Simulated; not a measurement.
# ZnSb2O: one candidate of a structure search

Aim: relax a trial structure of ZnSb2O and see where it ends.

Computed with an electronic-structure code (DFT PBE, scalar-relativistic, plane waves, PAW, unless a step's input says otherwise).

**1. The structure to begin with**

It takes space group Fd-3m (No. 227, cubic). Conventional cell: a = 9.353 Å, b = 9.353 Å, c = 9.353 Å, α = 90.00°, β = 90.00°, γ = 90.00°. Around Zn (site symmetry -43m) lie 4 Sb at 2.02 Å. Sb (site symmetry -3m) has 2 Zn at 2.02 Å as nearest neighbours. O (site symmetry -43m) is surrounded by 12 Sb at 3.88 Å and 4 Zn at 4.05 Å.

As a file:

```
CELL_PARAMETERS angstrom
0.00000 4.67640 4.67640
4.67640 0.00000 4.67640
4.67640 4.67640 0.00000
ATOMIC_POSITIONS crystal
Zn 0.00000 0.00000 0.00000
Zn 0.25000 0.25000 0.25000
Sb 0.12500 0.12500 0.12500
Sb 0.12500 0.12500 0.62500
Sb 0.12500 0.62500 0.12500
Sb 0.62500 0.12500 0.12500
O 0.75000 0.75000 0.75000
O 0.50000 0.50000 0.50000
```

Recipe of the guess: random cell by space group and Wyckoff sites (Fd-3m, No. 227). Its size is a rough estimate.

**2. A first look at the guess**

Contents of input.yaml:

```yaml
crystal:
  lattice:
    - [0.0, 4.67640003, 4.67640003]
    - [4.67640003, 0.0, 4.67640003]
    - [4.67640003, 4.67640003, 0.0]
  atoms:
    - { symbol: Zn, position: [0.0, 0.0, 0.0] }
    - { symbol: Zn, position: [0.25, 0.25, 0.25] }
    - { symbol: Sb, position: [0.125, 0.125, 0.125] }
    - { symbol: Sb, position: [0.125, 0.125, 0.625] }
    - { symbol: Sb, position: [0.125, 0.625, 0.125] }
    - { symbol: Sb, position: [0.625, 0.125, 0.125] }
    - { symbol: O, position: [0.75, 0.75, 0.75] }
    - { symbol: O, position: [0.5, 0.5, 0.5] }
basis:
  ecutwfc: 420
kpoints:
  mp_grid: { grid: [4, 4, 4] }
hamiltonian:
  xc: pbe
scf:
  occupations: { method: gaussian, width: 0.1 }
  lower_state_search: "off"
output:
  forces: true
  stress: true
  eigenvalues: true
```

Launch:

```bash
> dft run input.yaml --threads 1 --pin off --max-ram 2560MiB --backend cpu --events-out ev --progress --plain --runs-dir out
```

Log, cut to the lines that bear on the results:

```text
Warning: RAYON_NUM_THREADS=1 ignored (pool sized by the plan → 1); use --threads N
[...]
Pseudopotentials: kind: paw
Pseudopotential: Zn, paw, valence charge 12, recommended cutoff 420 eV (normal), Zn.paw
Pseudopotential: Sb, paw, valence charge 15, recommended cutoff 420 eV (normal), Sb.paw
Pseudopotential: O, paw, valence charge 6, recommended cutoff 420 eV (normal), O.paw
Functional definition: PBE
[...]
Crystal: 8 atoms, lattice volume = 204.534 Å³
Basis set: ecut = 420 eV, 4015 PW (Γ), exchange–correlation on 90×90×90 points (8 copies of the dense FFT grid, shifted against one another)
Bands: 58, of which v1, the nominal top of the filled ones, is band 48 counted from 1 (47 counted from 0)
Symmetry: 48 space group operations
[...]
Entropy (-TS):   -0.068789 eV (-8.599 meV/atom)
Fermi energy:    6.135864 eV
[...]
--- Forces (eV/Å), atoms counted from 1 ---
  atom   1  Zn    -0.00000000     0.00000000    -0.00000000
  atom   2  Zn    -0.00000000     0.00000000     0.00000000
  atom   3  Sb     0.00000000     0.00000000    -0.00000000
  atom   4  Sb    -0.00000000    -0.00000000     0.00000000
  atom   5  Sb    -0.00000000     0.00000000    -0.00000000
  atom   6  Sb     0.00000000    -0.00000000     0.00000000
  atom   7  O      0.00000000    -0.00000000     0.00000000
  atom   8  O      0.00000000     0.00000000     0.00000000
[...]
--- Stress (GPa, compression-positive) ---
       43.461611       0.000000       0.000000
       -0.000000      43.461611      -0.000000
       -0.000000       0.000000      43.461611
  P = ⅓ Tr σ = 43.4616 GPa (434.616 kbar)
--- Band table (eV; the first three rows and the last of 8) ---
[...]
```

Run time: 8.1 s. Hardware: 1 thread of Intel Xeon at 2.70GHz, shared host; peak memory 0.52 GiB.

The probe gives pressure 43.5 GPa, largest force 0.00 eV/Å, gap on this mesh none (metal). A cheap, loose relaxation comes first.

(Continued in part 2 of 4.)
